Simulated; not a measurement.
**MoH7: a trial structure relaxed**

Where does this trial cell of MoH7 go when cell and atoms are let free?

Computed with an electronic-structure code (DFT PBE, scalar-relativistic, plane waves, PAW, unless a step's input says otherwise).

### Step 1. Starting point

It takes space group R-3m (No. 166, trigonal). The conventional cell has a = 5.364 Å, b = 5.364 Å, c = 10.190 Å, α = 90.00°, β = 90.00°, γ = 120.00°. H (site symmetry 2) is surrounded by 3 H at 1.71 to 1.83 Å and 1 Mo at 1.83 Å. Around H (site symmetry -3m) lie 12 H at 2.45 Å. Around Mo (site symmetry -3m) lie 6 H at 1.83 Å.

As a file:

```cif
data_structure
_symmetry_space_group_name_H-M 'P 1'
_symmetry_Int_Tables_number 1
_cell_length_a 4.5967
_cell_length_b 4.5967
_cell_length_c 4.5967
_cell_angle_alpha 71.393
_cell_angle_beta 71.393
_cell_angle_gamma 71.393
_cell_volume 84.65
loop_
_atom_site_label
_atom_site_type_symbol
_atom_site_fract_x
_atom_site_fract_y
_atom_site_fract_z
_atom_site_occupancy
H1 H 0.15954 0.84046 0.50000 1
H2 H 0.50000 0.15954 0.84046 1
H3 H 0.84046 0.50000 0.15954 1
H4 H 0.84046 0.15954 0.50000 1
H5 H 0.50000 0.84046 0.15954 1
H6 H 0.15954 0.50000 0.84046 1
H7 H 0.00000 0.00000 0.00000 1
Mo1 Mo 0.50000 0.50000 0.50000 1
```

The cell is invented: random cell by space group and Wyckoff sites (R-3m, No. 166). Its size is a rough estimate.

### Step 2. A first look at the guess

File input.yaml:

```yaml
crystal:
  lattice:
    - [2.68214711, 1.54853836, 3.39678796]
    - [-2.68214711, 1.54853836, 3.39678796]
    - [0.0, -3.09707672, 3.39678796]
  atoms:
    - { symbol: H, position: [0.15953559, 0.84046441, 0.5] }
    - { symbol: H, position: [0.5, 0.15953559, 0.84046441] }
    - { symbol: H, position: [0.84046441, 0.5, 0.15953559] }
    - { symbol: H, position: [0.84046441, 0.15953559, 0.5] }
    - { symbol: H, position: [0.5, 0.84046441, 0.15953559] }
    - { symbol: H, position: [0.15953559, 0.5, 0.84046441] }
    - { symbol: H, position: [0.0, 0.0, 0.0] }
    - { symbol: Mo, position: [0.5, 0.5, 0.5] }
basis:
  ecutwfc: 420
kpoints:
  mp_grid: { grid: [6, 6, 6] }
hamiltonian:
  xc: pbe
scf:
  occupations: { method: gaussian, width: 0.1 }
  lower_state_search: "off"
output:
  forces: true
  stress: true
  eigenvalues: true
```

Started as:

```
dft run input.yaml --threads 1 --pin off --max-ram 2560MiB --backend cpu --events-out ev --progress --plain --runs-dir out
```

Output (excerpt; [...] marks lines left out):

```text
[...]
SCF converged after 10 iterations
Free energy (F): -5057.722624 eV
[...]
E sigma→0 (E₀):  -5057.711956 eV
Entropy (-TS):   -0.021334 eV (-2.667 meV/atom)
Fermi energy:    1.308892 eV
[...]
--- Forces (eV/Å), atoms counted from 1 ---
  atom   1  H      0.52315885    -0.00000000     0.00000000
  atom   2  H     -0.26157943     0.45306885    -0.00000000
  atom   3  H     -0.26157943    -0.45306885     0.00000000
  atom   4  H     -0.52315885    -0.00000000    -0.00000000
  atom   5  H      0.26157943    -0.45306885    -0.00000000
  atom   6  H      0.26157943     0.45306885    -0.00000000
  atom   7  H     -0.00000000     0.00000000    -0.00000000
  atom   8  Mo     0.00000000    -0.00000000     0.00000000
[...]
--- Stress (GPa, compression-positive) ---
      -10.400198      -0.000000       0.000000
        0.000000     -10.400198      -0.000000
        0.000000      -0.000000      -6.059092
  P = ⅓ Tr σ = -8.9532 GPa (-89.532 kbar)
--- Band table (eV; the first three rows and the last of 32) ---
  k-point 0: bands = ["-59.6127", "-34.0855", "-33.4865", "-33.4865", "-5.6893", "-2.0585", "-2.0585", "0.5942", "0.7863", "0.7863", "1.1710", "1.1710", "2.0651", "5.8365", "5.8365", "6.8532", "7.7703", "9.4470", "10.0642"]
[...]
```

It took 1.7 s on 1 thread of Intel Xeon 6985P-C at 2.30GHz (Granite Rapids), shared host; peak memory 0.41 GiB.

From the probe: pressure -9.0 GPa, largest force 0.52 eV/Å, gap on this mesh none (metal). A cheap, loose relaxation comes first.

### Step 3. Coarse relaxation

Changes to input.yaml since step 2:

```diff
@@ -27 +27,6 @@
   eigenvalues: true
+relax:
+  adjacent_minimum: "off"
+  f_tol: 0.04
+  max_steps: 70
+  cell: { stress_tol: 0.4 }
```

Started as:

```
dft run input.yaml --threads 1 --pin off --max-ram 2560MiB --backend cpu --events-out ev --progress --plain --runs-dir out
```

Output:

```text
Warning: RAYON_NUM_THREADS=1 ignored (pool sized by the plan → 1); use --threads N
Engine: dft, x86_64-unknown-linux-gnu
Pseudopotentials: kind: paw
Pseudopotential: H, paw, valence charge 1, recommended cutoff 420 eV (normal), H.paw
Pseudopotential: Mo, paw, valence charge 14, recommended cutoff 420 eV (normal), Mo.paw
Functional definition: PBE
  parameter kappa = 0.804
  parameter beta = 0.06672455060314922
  exchange = pbe_x(kappa = kappa, mu = beta*pi^2/3)
  correlation = pbe_c(beta = beta)
Crystal: 8 atoms, lattice volume = 84.649 Å³
Basis set: ecut = 420 eV, 1667 PW (Γ), exchange–correlation on 64×64×64 points (8 copies of the dense FFT grid, shifted against one another)
Bands: 19, of which v1, the nominal top of the filled ones, is band 11 counted from 1 (10 counted from 0)
Symmetry: 12 space group operations
Space group: R-3m (ITA 166), of the structure as read, at distance tolerance 4.4e-5 Å
k-points: 32 of 216
Non-local potential: H, projectors of the file, l = 0: 2, l = 1: 1
Non-local potential: Mo, projectors of the file, l = 0: 3, l = 1: 2, l = 2: 2, l = 3: 1
PAW form: soft (Blöchl's): semilocal exchange-correlation on the pseudo side does not see the compensation charge
PAW one-centre angular grid: H, 110 points (default); XC on 64 Gauss nodes
PAW one-centre angular grid: Mo, 590 points (default); XC on 64 Gauss nodes
Initial density: superposition of atomic densities (neutral atoms: chi_scale 0, normalization atom), corrected by the library's trained network
Initial wavefunctions: pseudopotential atomic-orbital guess
Functional: x = pbe(κ = 0.804, μ = 0.2195149727645171), c = pbe(β = 0.06672455060314922)
SCF iter   1: F=—  HF=-5057.783846 eV  |F-HF|=—  |Δ(HF+E_count)|=         —  Δρ=2.99e-2  dr2=1.12e0  ethr=1.77e-3  ⟨swp⟩=6.0  Hψ=3068  notcnv=0  defer=20
preconditioner: auto → LDOS  [metal: Δε(μ)=0.005 eV  Ē_g=7.310 eV  σ=0.100 eV  W_gap=0.03  n_scr=14 (ndim 8)  ℏωp=14.6 eV  f_vac=0.029  D(μ)=4.60/eV (n_scr^D=50)  β→1.0]
SCF iter   2: F=—  HF=-5058.008854 eV  |F-HF|=—  |Δ(HF+E_count)|=   2.25e-1  Δρ=4.83e-2  dr2=3.72e0  ethr=1.77e-3  ⟨swp⟩=2.9  Hψ=1373  notcnv=0  defer=83  recentre
preconditioner: auto → Kerker (q_TF=auto, 2.163 Å⁻¹)  [metal: Δε(μ)=0.038 eV  Ē_g=7.357 eV  σ=0.100 eV  W_gap=0.21  n_scr=14 (ndim 8)  ℏωp=14.6 eV  f_vac=0.008  D(μ)=6.00/eV (n_scr^D=56)  β→0.5]
SCF iter   3: F=—  HF=-5057.731068 eV  |F-HF|=—  |Δ(HF+E_count)|=   2.78e-1  Δρ=1.43e-2  dr2=2.31e-1  ethr=1.77e-3  ⟨swp⟩=2.7  Hψ=886  notcnv=0  defer=83
SCF iter   4: F=—  HF=-5057.722292 eV  |F-HF|=—  |Δ(HF+E_count)|=   8.78e-3  Δρ=4.54e-3  dr2=2.79e-2  ethr=1.10e-3  ⟨swp⟩=2.1  Hψ=1003  notcnv=0  defer=82
SCF iter   5: F=—  HF=-5057.721675 eV  |F-HF|=—  |Δ(HF+E_count)|=   6.17e-4  Δρ=1.27e-3  dr2=1.28e-3  ethr=1.33e-4  ⟨swp⟩=1.0  Hψ=551  notcnv=0  defer=80
SCF iter   6: F=—  HF=-5057.722547 eV  |F-HF|=—  |Δ(HF+E_count)|=   8.72e-4  Δρ=1.04e-3  dr2=1.18e-3  ethr=6.10e-6  ⟨swp⟩=2.7  Hψ=728  notcnv=0  defer=80
SCF iter   7: F=—  HF=-5057.722633 eV  |F-HF|=—  |Δ(HF+E_count)|=   8.62e-5  Δρ=4.44e-4  dr2=2.40e-4  ethr=5.63e-6  ⟨swp⟩=1.0  Hψ=529  notcnv=0  defer=80
SCF iter   8: F=—  HF=-5057.722620 eV  |F-HF|=—  |Δ(HF+E_count)|=   1.34e-5  Δρ=2.88e-5  dr2=1.36e-6  ethr=1.14e-6  ⟨swp⟩=1.0  Hψ=529  notcnv=0  defer=80
SCF iter   9: F=—  HF=-5057.722623 eV  |F-HF|=—  |Δ(HF+E_count)|=   3.80e-6  Δρ=1.38e-5  dr2=2.16e-7  ethr=6.47e-9  ⟨swp⟩=2.0  Hψ=742  notcnv=0  defer=80
SCF iter  10: F=-5057.722624 eV  HF=-5057.722624 eV  |F-HF|=6.44e-9  |Δ(HF+E_count)|=   8.46e-8  Δρ=2.91e-6  dr2=9.79e-9  ethr=4.76e-10  ⟨swp⟩=9.0  Hψ=2576  notcnv=0
SCF 1 converged in 10 iterations: F = -5057.722624 eV  dr2 = 9.79e-9
relax step   1: F+E_penalty+E_count = -5057.72262356 eV  Δ(F+E_penalty+E_count) = +0.000e0 eV  max|allowed force component| = 5.232e-1 eV/Å  Δτ_max = 0.0000 Å  P = -8.953 GPa  Ω = 84.649 Å³  (10 SCF iters, dr2 threshold 1.00e-7 eV, accepted)
[... from here on, the SCF cycles and remarks between the steps are left out ...]
relax step   2: F+E_penalty+E_count = -5058.15163476 eV  Δ(F+E_penalty+E_count) = -4.290e-1 eV  max|allowed force component| = 4.467e-1 eV/Å  Δτ_max = 0.0199 Å  P = -2.162 GPa  Ω = 73.690 Å³  energy of the carried Pulay correction = +1.039e-2 eV  (6 SCF iters, dr2 threshold 8.00e-7 eV, accepted)
relax step   3: F+E_penalty+E_count = -5058.45835739 eV  Δ(F+E_penalty+E_count) = -3.067e-1 eV  max|allowed force component| = 3.051e-1 eV/Å  Δτ_max = 0.0499 Å  P = -3.826 GPa  Ω = 67.526 Å³  energy of the carried Pulay correction = +1.690e-2 eV  (6 SCF iters, dr2 threshold 8.00e-7 eV, accepted)
relax step   4: F+E_penalty+E_count = -5058.76117188 eV  Δ(F+E_penalty+E_count) = -3.028e-1 eV  max|allowed force component| = 3.394e-1 eV/Å  Δτ_max = 0.0430 Å  P = -3.979 GPa  Ω = 61.321 Å³  energy of the carried Pulay correction = +2.400e-2 eV  (6 SCF iters, dr2 threshold 8.00e-7 eV, accepted)
relax step   5: F+E_penalty+E_count = -5059.06954212 eV  Δ(F+E_penalty+E_count) = -3.084e-1 eV  max|allowed force component| = 4.174e-1 eV/Å  Δτ_max = 0.0484 Å  P = -3.218 GPa  Ω = 55.216 Å³  energy of the carried Pulay correction = +3.161e-2 eV  (6 SCF iters, dr2 threshold 8.00e-7 eV, accepted)
relax step   6: F+E_penalty+E_count = -5059.39882987 eV  Δ(F+E_penalty+E_count) = -3.293e-1 eV  max|allowed force component| = 3.575e-1 eV/Å  Δτ_max = 0.0765 Å  P = -2.202 GPa  Ω = 49.301 Å³  energy of the carried Pulay correction = +3.963e-2 eV  (6 SCF iters, dr2 threshold 8.00e-7 eV, accepted)
relax step   7: F+E_penalty+E_count = -5059.58164804 eV  Δ(F+E_penalty+E_count) = -1.828e-1 eV  max|allowed force component| = 1.041e-2 eV/Å  Δτ_max = 0.0682 Å  P = +0.623 GPa  Ω = 44.766 Å³  energy of the carried Pulay correction = +4.626e-2 eV  (6 SCF iters, dr2 threshold 8.00e-7 eV, accepted)
relax step   8: F+E_penalty+E_count = -5059.67415323 eV  Δ(F+E_penalty+E_count) = -9.251e-2 eV  max|allowed force component| = 1.677e-1 eV/Å  Δτ_max = 0.0023 Å  P = -0.457 GPa  Ω = 42.749 Å³  energy of the carried Pulay correction = +4.935e-2 eV  (6 SCF iters, dr2 threshold 8.00e-7 eV, accepted)
relax step   9: F+E_penalty+E_count = -5059.78144210 eV  Δ(F+E_penalty+E_count) = -1.073e-1 eV  max|allowed force component| = 9.696e-2 eV/Å  Δτ_max = 0.0285 Å  P = -0.880 GPa  Ω = 40.864 Å³  energy of the carried Pulay correction = +5.232e-2 eV  (6 SCF iters, dr2 threshold 8.00e-7 eV, accepted)
relax step  10: F+E_penalty+E_count = -5059.96109963 eV  Δ(F+E_penalty+E_count) = -1.797e-1 eV  max|allowed force component| = 3.253e-2 eV/Å  Δτ_max = 0.0185 Å  P = +0.704 GPa  Ω = 38.566 Å³  energy of the carried Pulay correction = +5.605e-2 eV  (6 SCF iters, dr2 threshold 8.00e-7 eV, accepted)
relax step  11: F+E_penalty+E_count = -5060.31554872 eV  Δ(F+E_penalty+E_count) = -3.544e-1 eV  max|allowed force component| = 5.463e-2 eV/Å  Δτ_max = 0.0142 Å  P = +3.643 GPa  Ω = 36.287 Å³  energy of the carried Pulay correction = +5.987e-2 eV  (6 SCF iters, dr2 threshold 8.00e-7 eV, accepted)
relax step  12: F+E_penalty+E_count = -5060.87024452 eV  Δ(F+E_penalty+E_count) = -5.547e-1 eV  max|allowed force component| = 1.140e-1 eV/Å  Δτ_max = 0.0069 Å  P = +8.553 GPa  Ω = 33.978 Å³  energy of the carried Pulay correction = +6.387e-2 eV  (6 SCF iters, dr2 threshold 8.00e-7 eV, accepted)
relax step  13: F+E_penalty+E_count = -5061.33853298 eV  Δ(F+E_penalty+E_count) = -4.683e-1 eV  max|allowed force component| = 3.462e-2 eV/Å  Δτ_max = 0.0189 Å  P = +6.583 GPa  Ω = 33.526 Å³  energy of the carried Pulay correction = +6.466e-2 eV  (6 SCF iters, dr2 threshold 8.00e-7 eV, accepted)
relax step  14: F+E_penalty+E_count = -5061.30412633 eV  Δ(F+E_penalty+E_count) = +3.441e-2 eV  max|allowed force component| = 4.542e-2 eV/Å  Δτ_max = 0.0084 Å  P = -8.993 GPa  Ω = 36.903 Å³  energy of the carried Pulay correction = +5.883e-2 eV  (6 SCF iters, dr2 threshold 8.00e-7 eV, rejected (line search))
relax step  15: F+E_penalty+E_count = -5061.37454223 eV  Δ(F+E_penalty+E_count) = -3.601e-2 eV  max|allowed force component| = 3.385e-2 eV/Å  Δτ_max = 0.0071 Å  P = +1.174 GPa  Ω = 34.544 Å³  energy of the carried Pulay correction = +6.288e-2 eV  (7 SCF iters, accepted)
relax step  16: F+E_penalty+E_count = -5061.37745969 eV  Δ(F+E_penalty+E_count) = -2.917e-3 eV  max|allowed force component| = 4.774e-2 eV/Å  Δτ_max = 0.0080 Å  P = +0.024 GPa  Ω = 34.794 Å³  energy of the carried Pulay correction = +6.244e-2 eV  (6 SCF iters, dr2 threshold 8.00e-7 eV, accepted)
relax step  17: F+E_penalty+E_count = -5061.38956683 eV  Δ(F+E_penalty+E_count) = -1.211e-2 eV  max|allowed force component| = 1.277e-1 eV/Å  Δτ_max = 0.0306 Å  P = -1.373 GPa  Ω = 35.194 Å³  energy of the carried Pulay correction = +6.175e-2 eV  (6 SCF iters, dr2 threshold 1.42e-7 eV, accepted)
relax step  18: F+E_penalty+E_count = -5061.45831340 eV  Δ(F+E_penalty+E_count) = -6.875e-2 eV  max|allowed force component| = 2.042e-1 eV/Å  Δτ_max = 0.0680 Å  P = -2.050 GPa  Ω = 35.832 Å³  energy of the carried Pulay correction = +6.065e-2 eV  (6 SCF iters, dr2 threshold 8.00e-7 eV, accepted)
relax step  19: F+E_penalty+E_count = -5061.52916854 eV  Δ(F+E_penalty+E_count) = -7.086e-2 eV  max|allowed force component| = 2.694e-1 eV/Å  Δτ_max = 0.1534 Å  P = +2.551 GPa  Ω = 37.039 Å³  energy of the carried Pulay correction = +5.860e-2 eV  (6 SCF iters, dr2 threshold 8.00e-7 eV, accepted)
relax step  20: F+E_penalty+E_count = -5061.56814470 eV  Δ(F+E_penalty+E_count) = -3.898e-2 eV  max|allowed force component| = 4.271e-2 eV/Å  Δτ_max = 0.0516 Å  P = +2.120 GPa  Ω = 36.263 Å³  energy of the carried Pulay correction = +5.991e-2 eV  (6 SCF iters, dr2 threshold 8.00e-7 eV, accepted)
relax step  21: F+E_penalty+E_count = -5061.58160661 eV  Δ(F+E_penalty+E_count) = -1.346e-2 eV  max|allowed force component| = 2.985e-2 eV/Å  Δτ_max = 0.0224 Å  P = +0.274 GPa  Ω = 37.081 Å³  energy of the carried Pulay correction = +5.853e-2 eV  (6 SCF iters, dr2 threshold 8.00e-7 eV, accepted)
relax step  22: F+E_penalty+E_count = -5061.58960598 eV  Δ(F+E_penalty+E_count) = -7.999e-3 eV  max|allowed force component| = 3.670e-3 eV/Å  Δτ_max = 0.0272 Å  P = +0.536 GPa  Ω = 37.578 Å³  energy of the carried Pulay correction = +5.769e-2 eV  (6 SCF iters, dr2 threshold 8.00e-7 eV, accepted)
relax step  23: F+E_penalty+E_count = -5061.58991909 eV  Δ(F+E_penalty+E_count) = -3.131e-4 eV  max|allowed force component| = 4.388e-3 eV/Å  Δτ_max = 0.0194 Å  P = -0.151 GPa  Ω = 38.177 Å³  energy of the carried Pulay correction = +5.669e-2 eV  (6 SCF iters, dr2 threshold 8.00e-7 eV, accepted)
relax step  24: F+E_penalty+E_count = -5061.59162484 eV  Δ(F+E_penalty+E_count) = -1.706e-3 eV  max|allowed force component| = 3.501e-3 eV/Å  Δτ_max = 0.0000 Å  P = -0.057 GPa  Ω = 38.177 Å³  stress off target by 2.42e-1 GPa  SCF on the basis re-selected at this cell (its energy is not comparable with the rows above)  (6 SCF iters)
basis re-selected at this cell: Δ(F+E_penalty+E_count) = -1.706e-3 eV, ΔP = +0.094 GPa vs the last step (what re-selecting the basis moved, of the pressure what is left beyond the Pulay correction that the steps carried, after the strain that the cell walked since its last selection, with what the two solves' SCF thresholds leave and, on support functions, any second-order correction that the steps lacked; it is no measure of the basis error at this ecutwfc). The dense FFT grid was sized anew with the basis: this SCF ran on 25×25×25 points, the steps before it on 32×32×32, so part of this shift can come from that change (see relax.cell in the input reference). This SCF's stress stands 2.42e-1 GPa from its target on what of the cell is left free (relax.cell.stress_tol is 4.00e-1 GPa) and its largest allowed force component is 3.50e-3 eV/Å (relax.f_tol is 4.00e-2 eV/Å): within both
SCF converged after 6 iterations
Free energy (F): -5061.591625 eV
Harris-Foulkes:  -5061.591625 eV  (|F-HF|=1.82e-12)
Internal energy: -5061.587939 eV  (E = F + TS)
E sigma→0 (E₀):  -5061.589782 eV
Entropy (-TS):   -0.003686 eV (-0.461 meV/atom)
Fermi energy:    10.540431 eV
--- Per-component energies (eV) ---
  E_band       = -182.477283
  E_kinetic    = 535.186158
  E_local      = -1230.739365  (includes V_loc(G=0)·N_el)
  E_nonlocal   = 153.242742
  E_hartree    = 408.981957
  E_xc         = -245.968301
  E_vxc        = -310.202533  (∫ρ·V_xc dr)
  E_paw        = -3204.530922  (= ΣΔE_a)
  E_vpaw       = -147.920519  (= ΣTr[D̂ρ^β])
  E_aug_tail   = -0.007691  (compensation charges beyond the density's cutoff)
  E_ewald      = -1477.752516
  E_smearing   = -0.003686  (= −TS)
  E_closure    = 0.000000  (closes the sum)
  Σ components = -5061.591625   (vs F -5061.591625, Δ=0.00e0)
--- Forces (eV/Å), atoms counted from 1 ---
  atom   1  H     -0.00350065    -0.00000000    -0.00000000
  atom   2  H      0.00175033    -0.00303165    -0.00000000
  atom   3  H      0.00175033     0.00303165    -0.00000000
  atom   4  H      0.00350065    -0.00000000     0.00000000
  atom   5  H     -0.00175033     0.00303165     0.00000000
  atom   6  H     -0.00175033    -0.00303165     0.00000000
  atom   7  H     -0.00000000     0.00000000    -0.00000000
  atom   8  Mo     0.00000000    -0.00000000    -0.00000000
  max |Σ_I F_I| component: 1.73e-18 eV/Å
--- Stress (GPa, compression-positive) ---
        0.035602       0.000000       0.000000
       -0.000000       0.035602       0.000000
        0.000000       0.000000      -0.241923
  P = ⅓ Tr σ = -0.0569 GPa (-0.569 kbar)
--- Band table (eV; the first three rows and the last of 32) ---
  k-point 0: bands = ["-50.8971", "-25.0361", "-25.0361", "-24.8741", "-2.9637", "5.7765", "6.2523", "6.5065", "6.5065", "9.4540", "9.4540", "10.7483", "10.7483", "16.0374", "16.0374", "18.0828", "20.1184", "20.7474", "20.7474"]
  k-point 1: bands = ["-50.8956", "-25.0548", "-25.0356", "-24.8884", "-2.5010", "5.1759", "5.2177", "6.3953", "6.8032", "9.0271", "9.9923", "11.4905", "11.7967", "15.6935", "15.9539", "16.8556", "19.5403", "21.0414", "21.1867"]
  k-point 2: bands = ["-50.8925", "-25.0944", "-25.0344", "-24.9139", "-1.2117", "3.0044", "4.2759", "6.7452", "7.6976", "9.1390", "10.0477", "11.5243", "12.7959", "13.3959", "17.0422", "18.9035", "19.5494", "20.4785", "21.1074"]
  k-point 31: bands = ["-50.8842", "-25.1259", "-25.1259", "-24.9306", "2.1813", "2.1813", "3.8669", "3.8669", "7.0118", "9.2307", "10.3829", "10.3829", "13.6267", "14.6214", "14.6214", "19.7709", "19.8888", "23.1791", "24.6745"]
--- Relaxed structure (23 steps of the walk, 22 accepted, 1 SCFs on fresh bases) ---
  F+E_penalty+E_count = -5061.59162484 eV   max|allowed force component| = 3.501e-3 eV/Å   (the final SCF, on the basis selected at the relaxed cell)
  cell:  # Å, volume = 38.1772 Å³
    - [2.9314852574719072, 1.692493802526825, 1.2824421710421503]
    - [-2.9314852574719072, 1.692493802526825, 1.2824421710421503]
    - [-5.5717435701074756e-33, -3.38498760505365, 1.2824421710421503]
  atoms:
    - { symbol: H, position: [0.17170168386211115, 0.8282983161378888, 0.5] }
    - { symbol: H, position: [0.4999999999999999, 0.17170168386211104, 0.8282983161378892] }
    - { symbol: H, position: [0.828298316137889, 0.5000000000000001, 0.17170168386211088] }
    - { symbol: H, position: [0.8282983161378888, 0.17170168386211115, 0.5] }
    - { symbol: H, position: [0.5000000000000001, 0.828298316137889, 0.17170168386211088] }
    - { symbol: H, position: [0.17170168386211104, 0.4999999999999999, 0.8282983161378892] }
    - { symbol: H, position: [-6.878630999762689e-19, -1.1325152160863828e-18, 1.8203783160626506e-18] }
    - { symbol: Mo, position: [0.5, 0.5, 0.5] }
```

It took 36 s on 1 thread of Intel Xeon 6985P-C at 2.30GHz (Granite Rapids), shared host; peak memory 0.44 GiB.

Step by step:

```
step  E - E(step 1) (eV/cell)  largest force component (eV/Å)  pressure (GPa)  volume (Å³)
   1                   0.0000                          0.5232           -8.95        84.65
   2                  -0.4290                          0.4467           -2.16        73.69
   3                  -0.7357                          0.3051           -3.83        67.53
   4                  -1.0385                          0.3394           -3.98        61.32
   5                  -1.3469                          0.4174           -3.22        55.22
   6                  -1.6762                          0.3575           -2.20        49.30
   7                  -1.8590                          0.0104            0.62        44.77
   8                  -1.9515                          0.1677           -0.46        42.75
   9                  -2.0588                          0.0970           -0.88        40.86
  10                  -2.2385                          0.0325            0.70        38.57
  11                  -2.5929                          0.0546            3.64        36.29
  12                  -3.1476                          0.1140            8.55        33.98
  13                  -3.6159                          0.0346            6.58        33.53
  14                  -3.5815                          0.0454           -8.99        36.90
  15                  -3.6519                          0.0338            1.17        34.54
  16                  -3.6548                          0.0477            0.02        34.79
  17                  -3.6669                          0.1277           -1.37        35.19
  18                  -3.7357                          0.2042           -2.05        35.83
  19                  -3.8065                          0.2694            2.55        37.04
  20                  -3.8455                          0.0427            2.12        36.26
  21                  -3.8590                          0.0299            0.27        37.08
  22                  -3.8670                          0.0037            0.54        37.58
  23                  -3.8673                          0.0044           -0.15        38.18
  24                  -3.8690                          0.0035           -0.06        38.18
```

Step 1 is the start. Step 24 repeats the geometry before it on a plane-wave basis chosen anew for that cell, so its energy need not be comparable with the rows above. Step 14 was tried and not accepted.

Lengths and angles in the start's conventional setting:

|  | before | after | change |
| --- | --- | --- | --- |
| a (Å) | 5.364 | 5.863 | +9.3 % |
| b (Å) | 5.364 | 5.863 | +9.3 % |
| c (Å) | 10.190 | 3.847 | -62.2 % |
| volume (Å³/atom) | 10.58 | 4.77 | -54.9 % |
| shortest distance (Å) | 1.712 | 1.283 | -25.0 % |
| space group (0.01 Å) | R-3m | R-3m | same |

The run keeps the 12 symmetry operations of the start, so it could not have lowered the symmetry.

(Part 1 of 3 ends here.)
